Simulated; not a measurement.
**Be2BH6: from a guess to a relaxed structure**

The task: take a trial cell of Be2BH6 to zero force and stress.

Program: an electronic-structure code. Level of theory: DFT PBE, scalar-relativistic, plane waves, PAW. These are calculated values, not measurements.

## 1. Starting point

Symmetry: Fm-3m, No. 225, cubic system. Conventional cell: a = 6.667 Å, b = 6.667 Å, c = 6.667 Å, α = 90.00°, β = 90.00°, γ = 90.00°. Around Be (site symmetry -43m) lie 12 H at 2.36 Å. B (site symmetry m-3m) has 6 H at 1.67 Å as nearest neighbours. H (site symmetry 4mm) has 1 B at 1.67 Å and 4 Be at 2.36 Å and 8 H at 2.36 Å as nearest neighbours.

Coordinates:

```cif
data_structure
_symmetry_space_group_name_H-M 'P 1'
_symmetry_Int_Tables_number 1
_cell_length_a 4.7141
_cell_length_b 4.7141
_cell_length_c 4.7141
_cell_angle_alpha 60.000
_cell_angle_beta 60.000
_cell_angle_gamma 60.000
_cell_volume 74.08
loop_
_atom_site_label
_atom_site_type_symbol
_atom_site_fract_x
_atom_site_fract_y
_atom_site_fract_z
_atom_site_occupancy
Be1 Be 0.25000 0.25000 0.25000 1
Be2 Be 0.75000 0.75000 0.75000 1
B1 B 0.00000 0.00000 0.00000 1
H1 H 0.75000 0.25000 0.25000 1
H2 H 0.25000 0.75000 0.75000 1
H3 H 0.25000 0.75000 0.25000 1
H4 H 0.75000 0.25000 0.75000 1
H5 H 0.25000 0.25000 0.75000 1
H6 H 0.75000 0.75000 0.25000 1
```

Recipe of the guess: ordered vacancies on the cation sites of perovskite (Fm-3m, No. 225). Its size is a rough estimate.

## 2. A first look at the guess

File input.yaml:

```yaml
crystal:
  lattice:
    - [0.0, 3.33336175, 3.33336175]
    - [3.33336175, 0.0, 3.33336175]
    - [3.33336175, 3.33336175, 0.0]
  atoms:
    - { symbol: Be, position: [0.25, 0.25, 0.25] }
    - { symbol: Be, position: [0.75, 0.75, 0.75] }
    - { symbol: B, position: [0.0, 0.0, 0.0] }
    - { symbol: H, position: [0.75, 0.25, 0.25] }
    - { symbol: H, position: [0.25, 0.75, 0.75] }
    - { symbol: H, position: [0.25, 0.75, 0.25] }
    - { symbol: H, position: [0.75, 0.25, 0.75] }
    - { symbol: H, position: [0.25, 0.25, 0.75] }
    - { symbol: H, position: [0.75, 0.75, 0.25] }
basis:
  ecutwfc: 420
kpoints:
  mp_grid: { grid: [4, 4, 4] }
hamiltonian:
  xc: pbe
scf:
  occupations: { method: gaussian, width: 0.1 }
  lower_state_search: "off"
output:
  forces: true
  stress: true
  eigenvalues: true
```

Command:

```
$ dft run input.yaml --threads 1 --pin off --max-ram 2048MiB --backend cpu --events-out ev --progress --plain --runs-dir out
```

What it wrote (excerpt; [...] marks lines left out):

```text
[...]
SCF converged after 6 iterations
Free energy (F): -426.574463 eV
[...]
E sigma→0 (E₀):  -426.567979 eV
Entropy (-TS):   -0.012967 eV (-1.441 meV/atom)
Fermi energy:    2.229869 eV
[...]
--- Forces (eV/Å), atoms counted from 1 ---
  atom   1  Be     0.00000000    -0.00000000    -0.00000000
  atom   2  Be     0.00000000     0.00000000    -0.00000000
  atom   3  B     -0.00000000     0.00000000     0.00000000
  atom   4  H     -0.88024795     0.00000000     0.00000000
  atom   5  H      0.88024795    -0.00000000    -0.00000000
  atom   6  H     -0.00000000    -0.88024795    -0.00000000
  atom   7  H      0.00000000     0.88024795    -0.00000000
  atom   8  H      0.00000000    -0.00000000    -0.88024795
[...]
--- Stress (GPa, compression-positive) ---
      -22.543938       0.000000      -0.000000
        0.000000     -22.543938       0.000000
        0.000000      -0.000000     -22.543938
  P = ⅓ Tr σ = -22.5439 GPa (-225.439 kbar)
--- Band table (eV; the first three rows and the last of 8) ---
  k-point 0: bands = ["-8.4649", "-1.8527", "-1.8527", "-1.8527", "1.1149", "2.2945", "2.2945", "2.7967", "2.7967", "2.7967", "4.0538", "4.9889", "4.9889", "4.9889", "7.6282"]
[...]
```

It took 0.78 s on 1 thread of Arm Neoverse V2, shared host; peak memory 0.28 GiB.

From the probe: pressure -22.5 GPa, largest force 0.88 eV/Å, gap on this mesh none (metal). A cheap, loose relaxation comes first.

[end of part 1 of 4]
